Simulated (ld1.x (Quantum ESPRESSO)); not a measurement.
# Promethium: generating and testing a PAW potential

Aim: build the potential from the settings below, then test how well it stands in for the atom: other configurations, scattering, ghost states and the plane-wave cutoff that it needs.

The numbers are computed with ld1.x (Quantum ESPRESSO) 7.5 (PBEsol, scalar-relativistic, spin-unpolarised reference atom).

## (1) The design

Typed settings, in words:

```json
{
 "element": "promethium (Pm, Z = 61)",
 "type": "PAW",
 "frozen core": "[Kr]",
 "valence charge": "25",
 "reference configuration": "4d10 4f5 5s2 5p6 5d0 6s0 6p0 (charge +2)",
 "partial waves": "5s (bound): rcut 1.95, rcutus 2.15 bohr; 6s (bound, empty): rcut 1.95, rcutus 2.15 bohr; 5p (bound): rcut 2.15, rcutus 2.55 bohr; 6p (bound, empty): rcut 2.15, rcutus 2.55 bohr; 4d (bound): rcut 0.95, rcutus 1.15 bohr; 5d (bound, empty): rcut 0.95, rcutus 1.15 bohr; 4f (bound): rcut 1.05, rcutus 1.35 bohr; 4f channel at -0.2 Ry: rcut 1.05, rcutus 1.35 bohr",
 "local potential": "all-electron potential smoothed inside 1.40 bohr (lloc = -2)",
 "core correction": "Bessel-smoothed model core inside 1.20 bohr",
 "augmentation charge": "PSQ, inside the norm-conserving radii"
}
```

The outer shells as boxes (Hund's rule for the drawing; the calculation is spin-unpolarised):

```
[Kr] core
4d [↑↓][↑↓][↑↓][↑↓][↑↓]
4f [↑ ][↑ ][↑ ][↑ ][↑ ][  ][  ]
5s [↑↓]
5p [↑↓][↑↓][↑↓]
5d [  ][  ][  ][  ][  ]
6s [  ]
6p [  ][  ][  ]
```

## (2) Generating the potential

Input file Pm.in:

```
 &input
   title='Pm', zed=61., rel=1, dft='PBESOL', iswitch=3,
   config='[Xe] 4f5 5d0 6s0 6p0',
   nld=4, rlderiv=2.75, eminld=-12.0, emaxld=5.0, deld=0.04
 /
 &inputp
   pseudotype=3, lpaw=.true., tm=.true., lloc=-2, rcloc=1.40,
   nlcc=.true., new_core_ps=.true., rcore=1.20,
   which_augfun='PSQ', rmatch_augfun_nc=.true.,
   file_pseudopw='Pm.UPF', file_wfcaegen='ae.wfc', file_wfcncgen='nc.wfc', file_beta='beta', file_chi='chi', file_wfcusgen='us.wfc'
 /
8
5S  1  0   2.00   0.00  1.95  2.15  0.0
6S  2  0   0.00   0.00  1.95  2.15  0.0
5P  2  1   6.00   0.00  2.15  2.55  0.0
6P  3  1   0.00   0.00  2.15  2.55  0.0
4D  3  2  10.00   0.00  0.95  1.15  0.0
5D  4  2   0.00   0.00  0.95  1.15  0.0
4F  4  3   5.00   0.00  1.05  1.35  0.0
4F  4  3   0.00  -0.20  1.05  1.35  0.0
 &test
   configts(1)='4d10 4f5 5s2 5p6 5d0 6s0 6p0'
 /
```

The run is started by

```console
$ ld1.x < Pm.in > Pm.out
```

Output in Pm.out (without the banner and most projector matrices):

```text
     Program LD1 v.7.5
     --------------------------- All-electron run ----------------------------

     Pm
     scalar relativistic calculation

     atomic number is 61.00
     dft =PBESOL   lsd =0 sic =0 latt =0  beta=0.20 tr2=1.0E-14
     Exchange-correlation= PBESOL
                           (   1   4  10   8   0   0   0)
     mesh =1259 r(mesh) = 100.89962 a.u. xmin = -7.00 dx = 0.01250
     1 Ry =  13.60569312 eV, c = 137.03599908

     n l     nl                  e(Ry)          e(Ha)          e(eV)
     1 0     1S 1( 2.00)     -3308.7633     -1654.3816    -45018.0177
     2 0     2S 1( 2.00)      -538.7873      -269.3937     -7330.5753
     2 1     2P 1( 6.00)      -481.3056      -240.6528     -6548.4957
     3 0     3S 1( 2.00)      -118.2182       -59.1091     -1608.4403
     3 1     3P 1( 6.00)      -100.1720       -50.0860     -1362.9090
     4 0     4S 1( 2.00)       -24.2536       -12.1268      -329.9865
     4 1     4P 1( 6.00)       -18.3321        -9.1660      -249.4209
     3 2     3D 1(10.00)       -75.4294       -37.7147     -1026.2689
     5 0     5S 1( 2.00)        -4.0485        -2.0243       -55.0828
     5 1     5P 1( 6.00)        -2.6305        -1.3153       -35.7901
     4 2     4D 1(10.00)        -9.9719        -4.9859      -135.6741
     4 3     4F 1( 5.00)        -1.1184        -0.5592       -15.2168
     5 2     5D 1( 0.00)        -0.9955        -0.4977       -13.5442
     6 0     6S 1( 0.00)        -0.9866        -0.4933       -13.4230
     6 1     6P 1( 0.00)        -0.7034        -0.3517        -9.5701

     final scf error:  4.9E-15 reached in  33 iterations

     Etot =  -20032.713119 Ry,  -10016.356560 Ha, -272558.947124 eV

     Ekin =   21366.765847 Ry,   10683.382923 Ha,  290709.659140 eV
     Encl =  -48662.301084 Ry,  -24331.150542 Ha, -662084.335213 eV
     Eh   =    7712.308186 Ry,    3856.154093 Ha,  104931.298454 eV
     Exc  =    -449.486068 Ry,    -224.743034 Ha,   -6115.569505 eV

     normalization and overlap integrals

     s(1S/1S) =  1.000000  <r> =   0.0232  <r2> =    0.0007  r(max) =   0.0148
     s(2S/2S) =  1.000000  <r> =   0.0990  <r2> =    0.0116  r(max) =   0.0843
     s(2P/2P) =  1.000000  <r> =   0.0871  <r2> =    0.0093  r(max) =   0.0673
     s(3S/3S) =  1.000000  <r> =   0.2606  <r2> =    0.0776  r(max) =   0.2379
     s(3P/3P) =  1.000000  <r> =   0.2589  <r2> =    0.0777  r(max) =   0.2350
     s(4S/4S) =  1.000000  <r> =   0.5931  <r2> =    0.3970  r(max) =   0.5497
     s(4P/4P) =  1.000000  <r> =   0.6281  <r2> =    0.4487  r(max) =   0.5779
     s(3D/3D) =  1.000000  <r> =   0.2363  <r2> =    0.0657  r(max) =   0.1924
     s(5S/5S) =  1.000000  <r> =   1.4378  <r2> =    2.3243  r(max) =   1.2861
     s(5P/5P) =  1.000000  <r> =   1.6780  <r2> =    3.1900  r(max) =   1.4574
     s(4D/4D) =  1.000000  <r> =   0.6887  <r2> =    0.5507  r(max) =   0.6000
     s(4F/4F) =  1.000000  <r> =   1.0339  <r2> =    1.4468  r(max) =   0.6387
     s(5D/5D) =  1.000000  <r> =   2.5569  <r2> =    7.6082  r(max) =   2.0424
     s(6S/6S) =  1.000000  <r> =   3.6134  <r2> =   14.5829  r(max) =   3.2842
     s(6P/6P) =  1.000000  <r> =   4.4112  <r2> =   21.7656  r(max) =   4.0113

     ------------------------ End of All-electron run ------------------------

     --------------------- Generating PAW atomic setup --------------------

      Generating local potential from pseudized AE potential:
      Matching radius rcloc =   1.4000
      Enforcing V''(0)=0 (lloc=-2)

      Local pseudo, rcloc= 1.404 Estimated cut-off energy=    15.98 Ry

      Computing core charge for nlcc:

       r > 1.21 : true rho core
      Core charge pseudized with two Bessel functions
      Integrated core pseudo-charge :   4.84
      Wfc-us  5S rcutus= 2.147  Estimated cut-off energy=    11.74 Ry
      Wfc-us  6S rcutus= 2.147  Estimated cut-off energy=    23.36 Ry
      Wfc-us  5P rcutus= 2.558  Estimated cut-off energy=    13.01 Ry
      Wfc-us  6P rcutus= 2.558  Estimated cut-off energy=    24.10 Ry
      Wfc-us  4D rcutus= 1.149  Estimated cut-off energy=    92.70 Ry
      Wfc-us  5D rcutus= 1.149  Estimated cut-off energy=   163.38 Ry
      Wfc-us  4F rcutus= 1.335  Estimated cut-off energy=    88.31 Ry
      Wfc-us  4F rcutus= 1.335  Estimated cut-off energy=    98.76 Ry

     Required augmentation: PSQ   radius:    2.550000

     Q pseudized with Bessel functions
     Expected ecutrho=     528.6683 due to l1=  2   l2=  3

     Estimated PAW energy = -965.396360 Ryd

     The PAW screened D coefficients
    10.19429     4.79552     0.00000     0.00000     0.00000     0.00000
     0.00000     0.00000
     4.79552     2.25164     0.00000     0.00000     0.00000     0.00000
     0.00000     0.00000
     0.00000     0.00000     1.33731     1.68501     0.00000     0.00000
     0.00000     0.00000
     0.00000     0.00000     1.68501     1.19645     0.00000     0.00000
     0.00000     0.00000
     0.00000     0.00000     0.00000     0.00000   -12.72533    -4.05259
     0.00000     0.00000
     0.00000     0.00000     0.00000     0.00000    -4.05259    -5.15314
     0.00000     0.00000
     0.00000     0.00000     0.00000     0.00000     0.00000     0.00000
    -3.40467    -1.89076
     0.00000     0.00000     0.00000     0.00000     0.00000     0.00000
    -1.89076    -1.03650

     The PAW descreened D coefficients (US)
     1.11165     0.07730     0.00000     0.00000     0.00000     0.00000
     0.00000     0.00000
     0.07730     0.14573     0.00000     0.00000     0.00000     0.00000
     0.00000     0.00000
     0.00000     0.00000     1.47514    -0.16836     0.00000     0.00000
     0.00000     0.00000
     0.00000     0.00000    -0.16836    -1.84242     0.00000     0.00000
     0.00000     0.00000
     0.00000     0.00000     0.00000     0.00000    -6.12072    -4.87643
     0.00000     0.00000
     0.00000     0.00000     0.00000     0.00000    -4.87643    -7.67183
     0.00000     0.00000
     0.00000     0.00000     0.00000     0.00000     0.00000     0.00000
     2.72720     2.02006
     0.00000     0.00000     0.00000     0.00000     0.00000     0.00000
     2.02006     1.45069

     ------------------- End of pseudopotential generation -------------------

     [... the all-electron block is printed once more ...]


     Computing logarithmic derivative in   2.73983
     Computing logarithmic derivative in   2.73983
     Computing the partial wave expansion
     R is outside the sphere for l=    0 j= 0.00
     R is outside the sphere for l=    0 j= 0.00
     R is outside the sphere for l=    1 j= 0.00
     R is outside the sphere for l=    1 j= 0.00
     R is outside the sphere for l=    2 j= 0.00
     R is outside the sphere for l=    2 j= 0.00
     R is outside the sphere for l=    3 j= 0.00
     R is outside the sphere for l=    3 j= 0.00

     ---------------------- Testing the pseudopotential ----------------------

     Pm
     scalar relativistic calculation

     atomic number is 61.00   valence charge is 25.00
     dft = SLA  PW   PSX  PSC   lsd =0 sic =0 latt =0  beta=0.20 tr2=1.0E-14
     mesh =1259 r(mesh) = 100.89962 xmin = -7.00 dx = 0.01250

     n l     nl             e AE (Ry)        e PS (Ry)    De AE-PS (Ry)
     3 2     4D   1(10.00)       -9.97186       -9.97185       -0.00001
     4 3     4F   1( 5.00)       -1.11842       -1.11841       -0.00001
     1 0     5S   1( 2.00)       -4.04851       -4.04851       -0.00000
     2 1     5P   1( 6.00)       -2.63052       -2.63052       -0.00000
     4 2     5D   1( 0.00)       -0.99548       -0.99545       -0.00003
     2 0     6S   1( 0.00)       -0.98657       -0.98657       -0.00000
     3 1     6P   1( 0.00)       -0.70339       -0.70339        0.00000

     eps = 2.6E-15  iter =  4

     Etot =  -20032.713119 Ry,  -10016.356560 Ha, -272558.947124 eV
     Etotps =  -965.396324 Ry,    -482.698162 Ha,  -13134.886122 eV

     Ekin =     860.291810 Ry,     430.145905 Ha,   11704.866361 eV
     Encl =   -1835.951640 Ry,    -917.975820 Ha,  -24979.394603 eV
     Ehrt =     459.749588 Ry,     229.874794 Ha,    6255.211809 eV
     Ecxc =    -449.486082 Ry,    -224.743041 Ha,   -6115.569690 eV
     (Ecc =      -8.718525 Ry,      -4.359262 Ha,    -118.621571 eV)

     ---------------------- End of pseudopotential test ----------------------
```

Run time: 2 s. Hardware: 1 thread of Neoverse-V1, shared host. This counts the later configuration tests of the new file too.

Partial waves on a coarse radial grid (AE all-electron, PS pseudo):

```tsv
r (bohr)	6p AE	6p PS	5d AE	5d PS
0.128	0.0581	0.0195	-0.1808	0.0361
0.255	0.0592	0.0745	-0.0459	0.2299
0.382	-0.1158	0.1572	0.1965	0.5312
0.510	-0.1660	0.2567	0.2901	0.7202
0.638	-0.0919	0.3583	0.2378	0.6326
0.765	0.0283	0.4475	0.1094	0.3354
0.893	0.1429	0.5139	-0.0444	0.0213
1.020	0.2261	0.5485	-0.1921	-0.1873
1.148	0.2734	0.5486	-0.3230	-0.3230
1.275	0.2866	0.5151	-0.4305	-0.4305
1.402	0.2719	0.4536	-0.5154	-0.5154
1.530	0.2356	0.3710	-0.5797	-0.5797
1.658	0.1839	0.2767	-0.6254	-0.6254
1.785	0.1227	0.1800	-0.6551	-0.6551
1.912	0.0559	0.0864	-0.6716	-0.6716
2.040	-0.0137	-0.0006	-0.6774	-0.6774
2.168	-0.0828	-0.0789	-0.6743	-0.6743
2.295	-0.1491	-0.1485	-0.6642	-0.6642
2.422	-0.2116	-0.2117	-0.6487	-0.6487
2.550	-0.2700	-0.2700	-0.6288	-0.6288
2.678	-0.3230	-0.3230	-0.6059	-0.6059
2.805	-0.3701	-0.3701	-0.5810	-0.5810
2.932	-0.4116	-0.4116	-0.5548	-0.5548
3.060	-0.4478	-0.4478	-0.5277	-0.5277
3.188	-0.4784	-0.4784	-0.5002	-0.5002
3.315	-0.5036	-0.5036	-0.4730	-0.4730
```

## (3) Configuration tests

Input file Pm.test.in:

```
 &input
   title='Pm', zed=61., rel=1, dft='PBESOL', iswitch=2,
   config='[Xe] 4f5 5d0 6s0 6p0'
 /
 &test
   file_pseudo='Pm.UPF', nconf=8,
   configts(1)='4d10 4f5 5s2 5p6 5d0 6s0 6p0',
   configts(2)='4d10 4f5 5s2 5p6 5d0 6s2 6p0',
   configts(3)='4d10 4f5 5s2 5p6 5d0 6s1 6p0',
   configts(4)='4d10 4f4 5s2 5p6 5d0 6s0 6p0',
   configts(5)='4d10 4f5 5s2 5p6 5d0.5 6s1.5 6p0',
   configts(6)='4d10 4f5 5s2 5p6 5d1 6s1 6p0',
   configts(7)='4d10 4f3 5s2 5p6 5d0 6s0 6p0',
   configts(8)='4d9 4f5 5s2 5p6 5d0 6s2 6p0'
 /
```

The run is started by

```console
$ ld1.x < Pm.test.in > Pm.test.out
```

Pm.test.out, the pseudopotential blocks:

```text
     ---------------------- Testing the pseudopotential ----------------------

     Pm
     scalar relativistic calculation

     atomic number is 61.00   valence charge is 25.00
     dft =SLA  PW   PSX  PSC   lsd =0 sic =0 latt =0  beta=0.20 tr2=1.0E-14
     mesh =1259 r(mesh) = 100.89962 xmin = -7.00 dx = 0.01250

     n l     nl             e AE (Ry)        e PS (Ry)    De AE-PS (Ry)
     3 2     4D   1(10.00)       -9.97186       -9.97185       -0.00001
     4 3     4F   1( 5.00)       -1.11842       -1.11841       -0.00001
     1 0     5S   1( 2.00)       -4.04851       -4.04851       -0.00000
     2 1     5P   1( 6.00)       -2.63052       -2.63052       -0.00000
     4 2     5D   1( 0.00)       -0.99548       -0.99545       -0.00003
     2 0     6S   1( 0.00)       -0.98657       -0.98657       -0.00000
     3 1     6P   1( 0.00)       -0.70339       -0.70339        0.00000

     eps = 3.6E-15  iter =  4

     Etot =  -20032.713119 Ry,  -10016.356560 Ha, -272558.947124 eV
     Etotps =  -965.396324 Ry,    -482.698162 Ha,  -13134.886123 eV

     Ekin =     860.291810 Ry,     430.145905 Ha,   11704.866361 eV
     Encl =   -1835.951640 Ry,    -917.975820 Ha,  -24979.394603 eV
     Ehrt =     459.749588 Ry,     229.874794 Ha,    6255.211809 eV
     Ecxc =    -449.486082 Ry,    -224.743041 Ha,   -6115.569690 eV
     (Ecc =      -8.718525 Ry,      -4.359262 Ha,    -118.621571 eV)

     ---------------------- End of pseudopotential test ----------------------

     ---------------------- Testing the pseudopotential ----------------------

     Pm
     [...]
     n l     nl             e AE (Ry)        e PS (Ry)    De AE-PS (Ry)
     3 2     4D   1(10.00)       -9.01464       -9.01529        0.00065
     4 3     4F   1( 5.00)       -0.16088       -0.16122        0.00034
     1 0     5S   1( 2.00)       -3.07958       -3.07952       -0.00006
     2 1     5P   1( 6.00)       -1.66715       -1.66710       -0.00005
     4 2     5D   1( 0.00)       -0.13369       -0.13366       -0.00003
     2 0     6S   1( 2.00)       -0.26167       -0.26172        0.00005
     3 1     6P   1( 0.00)       -0.08849       -0.08850        0.00001

     eps = 4.9E-15  iter = 22

     Etot =  -20033.942866 Ry,  -10016.971433 Ha, -272575.678672 eV
     Etotps =  -966.626539 Ry,    -483.313269 Ha,  -13151.624051 eV
     dEtot_ae =      -1.229746 Ry
     dEtot_ps =      -1.230215 Ry,   Delta E=       0.000469 Ry

     [...]
     ---------------------- End of pseudopotential test ----------------------

     ---------------------- Testing the pseudopotential ----------------------

     Pm
     [...]
     n l     nl             e AE (Ry)        e PS (Ry)    De AE-PS (Ry)
     3 2     4D   1(10.00)       -9.45586       -9.45630        0.00043
     4 3     4F   1( 5.00)       -0.60282       -0.60303        0.00021
     1 0     5S   1( 2.00)       -3.52678       -3.52671       -0.00007
     2 1     5P   1( 6.00)       -2.11321       -2.11315       -0.00006
     4 2     5D   1( 0.00)       -0.53494       -0.53487       -0.00007
     2 0     6S   1( 1.00)       -0.61061       -0.61062        0.00001
     3 1     6P   1( 0.00)       -0.38535       -0.38534       -0.00001

     eps = 5.1E-15  iter = 18

     Etot =  -20033.509903 Ry,  -10016.754951 Ha, -272569.787911 eV
     Etotps =  -966.193370 Ry,    -483.096685 Ha,  -13145.730488 eV
     dEtot_ae =      -0.796783 Ry
     dEtot_ps =      -0.797046 Ry,   Delta E=       0.000263 Ry

     [...]
     ---------------------- End of pseudopotential test ----------------------
```

5 tests gave no usable energy difference (4d10 4f4 5s2 5p6 5d0 6s0 6p0; 4d10 4f5 5s2 5p6 5d0.5 6s1.5 6p0; 4d10 4f5 5s2 5p6 5d1 6s1 6p0; 4d10 4f3 5s2 5p6 5d0 6s0 6p0; others); the test run stopped with "negative rho".

Energies count from the reference configuration 4d10 4f5 5s2 5p6 5d0 6s0 6p0; the error is all-electron less pseudo.

| valence configuration | charge | ΔE all-electron (eV) | error AE − PS (meV) |
| --- | --- | --- | --- |
| 4d10 4f5 5s2 5p6 5d0 6s2 6p0 | 0 | -16.732 | +6.4 |
| 4d10 4f5 5s2 5p6 5d0 6s1 6p0 | +1 | -10.841 | +3.6 |

## (4) Does it scatter like the atom?

Taken from the files of the generation run. The phase is arctan(r·u′/u) with u = r·R, unwrapped, with energies in Ry. A pole is an energy at which the radial function vanishes at the test radius. The pseudo phase is shifted by a multiple of π to meet the all-electron one at the reference energy. Levels narrower than the energy grid can be missing from the poles. Left out: p, where the overlap operator is not positive , so their phases aren't trusted. The last column is the largest difference on the grid between −1 and +1 Ry.

| channel | radius (bohr) | reference (Ry) | poles AE | poles PS | window around the reference with phases within 0.05 rad (Ry) | largest difference near zero (rad) |
| --- | --- | --- | --- | --- | --- | --- |
| s | 2.74 | -0.99 | -3.91, 2.90 | -3.91, 2.50 | below 3.0 | 0.011 |
| d | 2.74 | -1.00 | -9.98, 0.09 | -9.98, 0.10 | the whole range | 0.000 |
| f | 2.74 | -1.12 | -1.04, 3.14 | -1.04, 3.14 | the whole range | 0.001 |

Phases (rad) along the scan:

```tsv
E (Ry)	s AE	s PS	f AE	f PS
-12.00	1.454	1.454	1.464	1.464
-11.52	1.452	1.452	1.462	1.462
-11.04	1.448	1.448	1.460	1.460
-10.56	1.445	1.445	1.457	1.457
-10.08	1.441	1.441	1.454	1.454
-9.60	1.437	1.437	1.451	1.451
-9.12	1.432	1.432	1.448	1.448
-8.64	1.427	1.426	1.445	1.445
-8.16	1.421	1.420	1.441	1.441
-7.68	1.414	1.413	1.437	1.437
-7.20	1.405	1.405	1.432	1.432
-6.72	1.395	1.395	1.427	1.427
-6.24	1.383	1.383	1.421	1.421
-5.76	1.366	1.366	1.415	1.415
-5.28	1.341	1.341	1.407	1.407
-4.80	1.290	1.290	1.399	1.399
-4.32	1.002	1.001	1.389	1.389
-3.84	-1.617	-1.617	1.377	1.377
-3.36	-1.742	-1.742	1.362	1.362
-2.88	-1.798	-1.799	1.343	1.343
-2.40	-1.853	-1.853	1.317	1.317
-1.92	-1.925	-1.925	1.274	1.274
-1.44	-2.042	-2.042	1.157	1.157
-0.96	-2.282	-2.282	-1.711	-1.711
-0.48	-2.904	-2.907	-1.916	-1.916
0.00	-3.854	-3.863	-2.084	-2.084
0.48	-4.298	-4.308	-2.458	-2.458
0.96	-4.480	-4.490	-3.465	-3.466
1.44	-4.575	-4.588	-4.227	-4.228
1.92	-4.635	-4.652	-4.488	-4.488
2.40	-4.677	-4.703	-4.608	-4.608
2.88	-4.711	-4.752	-4.681	-4.681
3.36	-4.741	-4.821	-4.736	-4.736
3.84	-4.768	-5.038	-4.785	-4.785
4.32	-4.797	-7.497	-4.838	-4.838
4.80	-4.829	-7.782	-4.907	-4.906
```

## (5) Cutoff and ghost test in a Bessel basis

A separate test, outside the generator: the pseudo-atom's Hamiltonian at the reference potential is diagonalised in spherical Bessel functions j_l(qr) that vanish at 20 bohr, with q² up to the cutoff.

No cutoffs are read. The overlap operator is not positive in p (lowest eigenvalue -0.017), so the test is not defined there. The ghost test is not conclusive.

## (6) What came out

| quantity | value |
| --- | --- |
| cutoffs | not determined |
| bound ghosts | not determined |
| largest test error (AE − PS) | +6.4 meV, for 4d10 4f5 5s2 5p6 5d0 6s2 6p0 (5 tests unsolved) |
| largest phase difference near zero energy, channels read | 0.011 rad |
| lowest eigenvalue of the overlap (Bessel basis) | -0.017 (p) |
| density cutoff estimated by the generator | 529 Ry |

What this shows: The overlap operator is not positive definite in p, so a plane-wave run would break down once the basis is large enough. The worst unpolarised test, 4d10 4f5 5s2 5p6 5d0 6s2 6p0, is off by 6.4 meV on 16.7 eV; by total energies transferability rates as good where solved. The test run broke off, so later configurations gave nothing; the verdict rests on few tests. No cutoffs are read. Ghosts could not be judged. Near zero energy the phases of the channels with partial waves that could be evaluated agree within 0.011 rad.
